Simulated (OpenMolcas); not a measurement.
**UB3LYP/ANO-RCC-VDZP (DKH2, RICD fitting, scramble 0.25) run of C2H6AlCl (SMILES [CH3][Al]([CH3])[Cl])**

Wanted: an energy scan of C2H6AlCl. 

The calculation is run with OpenMolcas 26.06.

2 further runs of the same task are left out: 2 set aside as unsound or not needed.

### Step 1. The molecule

C2H6AlCl has 10 atoms, charge 0, and is taken as a singlet. SMILES: `[CH3][Al]([CH3])[Cl]`. Geometry: relaxed at PBE0-D4/def2-TZVP.

Bond lengths: C1–Al2 1.942 Å, Al2–C3 1.942 Å, Al2–Cl4 2.114 Å, C1–H5 1.092 Å, C1–H6 1.095 Å, C1–H7 1.095 Å, C3–H8 1.095 Å, C3–H9 1.093 Å, C3–H10 1.094 Å. Some angles: C1–Al2–C3 125.8°, C1–Al2–Cl4 117.8°, C3–Al2–Cl4 116.4°, Al2–C1–H5 112.5°, Al2–C1–H6 110.7°, Al2–C1–H7 110.7°, Al2–C3–H8 110.7°, Al2–C3–H9 112.6°, Al2–C3–H10 110.7°, H5–C1–H6 108.1°.

### Step 2. The energy along one coordinate at UB3LYP/ANO-RCC-VDZP (DKH2, RICD fitting, scramble 0.25)

File point1.xyz:

```xyz
10
R = 3.275
C      0.689825     1.306995     0.829188
Al     0.955225    -0.497805     1.495988
C      1.949725    -0.983405     3.091888
Cl     0.095225    -2.089405     0.402988
H     -1.121400     1.383800    -1.898300
H      0.197325     1.930195     1.582988
H      1.651325     1.784395     0.612388
H      1.309925    -1.522405     3.797688
H      2.366225    -0.114505     3.607188
H      2.774425    -1.658705     2.843588
```

File mol.input:

```
* C2H6AlCl Kohn-Sham DFT

&GATEWAY
 COORD
 point1.xyz
 BASIS
 ANO-RCC-VDZP
 GROUP
 NoSym
 RICD

&SEWARD

&SCF
 UHF
 KSDFT
 B3LYP
 SCRAMBLE
 0.25
 PRORBITALS
 0
>>> ForEach K in (1, 2, 3, 4, 5, 6, 7, 8, 9)

&GATEWAY
 COORD
 $CurrDir/point$K.xyz
 BASIS
 ANO-RCC-VDZP
 GROUP
 NoSym
 RICD

&SEWARD

&SCF
 UHF
 KSDFT
 B3LYP
 PRORBITALS
 0
 FILEORB
 $Project.UhfOrb
>>> EndDo
```

On the command line:

```
export MOLCAS_MEM=1860
pymolcas mol.input > mol.log
```

What it wrote:

```text
--- Start Module: gateway ---
[...]
--- Stop Module: gateway /rc=_RC_ALL_IS_WELL_ ---
[...]
      Basis functions           94
[...]
       Convergence after  27 Iterations
[...]
::    Total KS-DFT energy                            -784.3447737410
[...]
--- Start Module: seward ---
[...]
--- Stop Module: seward /rc=_RC_ALL_IS_WELL_ ---
[...]
--- Start Module: scf ---
[...]
       Convergence after   8 Iterations
[...]
::    Total KS-DFT energy                            -784.5161137982
[...]
      Total spin, S                                    -0.0000000000
[...]
      Total electronic charge=   48.000000
      Total            charge=   -0.000000
[...]
      Dipole Moment (debye):
      Origin of the operator (angstrom)=   -0.5150   -0.8251   -0.6698
                   X=  8.5520E-01               Y=  1.6322E+00               Z=  1.0801E+00           Total=  2.1360E+00
      Quadrupole Moment (debye*angstrom):
[...]
--- Stop Module: scf /rc=_RC_ALL_IS_WELL_ ---
[...]
```

Run time: 3.1 min. Hardware: 1 thread of Intel Xeon 6975P-C (Granite Rapids), shared host; peak memory 0.089 GiB.

The scan, from its lowest point:

```
H5–C1 (Å)  energy (kJ/mol)
    3.275            474.9
    2.620            453.1
    2.183            393.6
    1.856            286.1
    1.583            169.6
    1.364             72.2
    1.201             15.0
    1.092              0.0
    0.982             25.1
```

### Step 3. Outcome

Level: UB3LYP/ANO-RCC-VDZP (DKH2, RICD fitting, scramble 0.25).

```
                 quantity          value
lowest energy of the scan  -784.52566 Eh
```
